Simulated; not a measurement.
Ge₂H₆, SMILES [GeH3][GeH3]: a ladder of basis sets, run with the DFT code, driven from Python.

`basis_ge2h6.py`
```python
"""How the energy of Ge2H6 converges with the basis."""

import warnings

import dft as az

warnings.simplefilter("ignore", az.DeckWarning)

system = (
    az.Crystal.molecule()
    .atom("Ge", [-0.5207, 0.2179, -1.0137])
    .atom("Ge", [0.5502, -0.2781, 1.0177])
    .atom("H", [-0.3701, -0.8707, -2.0691])
    .atom("H", [-2.0138, 0.425, -0.7584])
    .atom("H", [-0.0058, 1.587, -1.6046])
    .atom("H", [0.3219, 0.8757, 2.047])
    .atom("H", [2.0994, -0.4245, 0.7518])
    .atom("H", [0.0311, -1.5894, 1.5734])
)

base = system.calculation().functional("pbe0")

energies = {}
for basis in ["def2-SVP", "def2-SVPD", "def2-TZVP", "def2-TZVPP"]:
    report = base.basis(gaussian=basis).run().report
    size = report["n_frozen"] + report["n_occupied"][0] + report["n_virtual"][0]
    energies[basis] = (report["reference_energy_ev"] / 27.211386246, report["free_energy_ev"] / 27.211386246)
    print(f"{basis:14s} {size:4d} orbitals  reference {energies[basis][0]:14.6f} Ha  total {energies[basis][1]:14.6f} Ha")

last = energies["def2-TZVPP"][1]
for basis, (_, total) in energies.items():
    print(f"{basis:14s} lies {27.211386 * (total - last):9.4f} eV above def2-TZVPP")
```

How far does the total energy move along this ladder of basis sets?

Against def2-SVP: def2-SVPD -2.3 mHa, def2-TZVP -524.4 mHa and def2-TZVPP -525.8 mHa. The last step alone is -1.31 mHa (these two sets differ little on atoms other than hydrogen). From the first set to the last the time grows from 3.3 to 6.2 s.

The output:

```console
$ python basis_ge2h6.py
def2-SVP         94 orbitals  reference   -4156.545165 Ha  total   -4156.545165 Ha
def2-SVPD       124 orbitals  reference   -4156.547456 Ha  total   -4156.547456 Ha
def2-TZVP       132 orbitals  reference   -4157.069601 Ha  total   -4157.069601 Ha
def2-TZVPP      180 orbitals  reference   -4157.070916 Ha  total   -4157.070916 Ha
def2-SVP       lies   14.3064 eV above def2-TZVPP
def2-SVPD      lies   14.2441 eV above def2-TZVPP
def2-TZVP      lies    0.0358 eV above def2-TZVPP
def2-TZVPP     lies    0.0000 eV above def2-TZVPP
```

Caveats:
- The drop along the ladder measures the basis error, and is no property of the molecule.
- The geometry is a force-field or estimated start, not a minimum of this method, and the last set is no limit. Much of the fall in a total is atomic energy, which cancels in bond and reaction energies.
- The whole script took 19 s on 1 thread of Arm Neoverse V1, with other jobs on the host, peak memory 0.47 GiB.
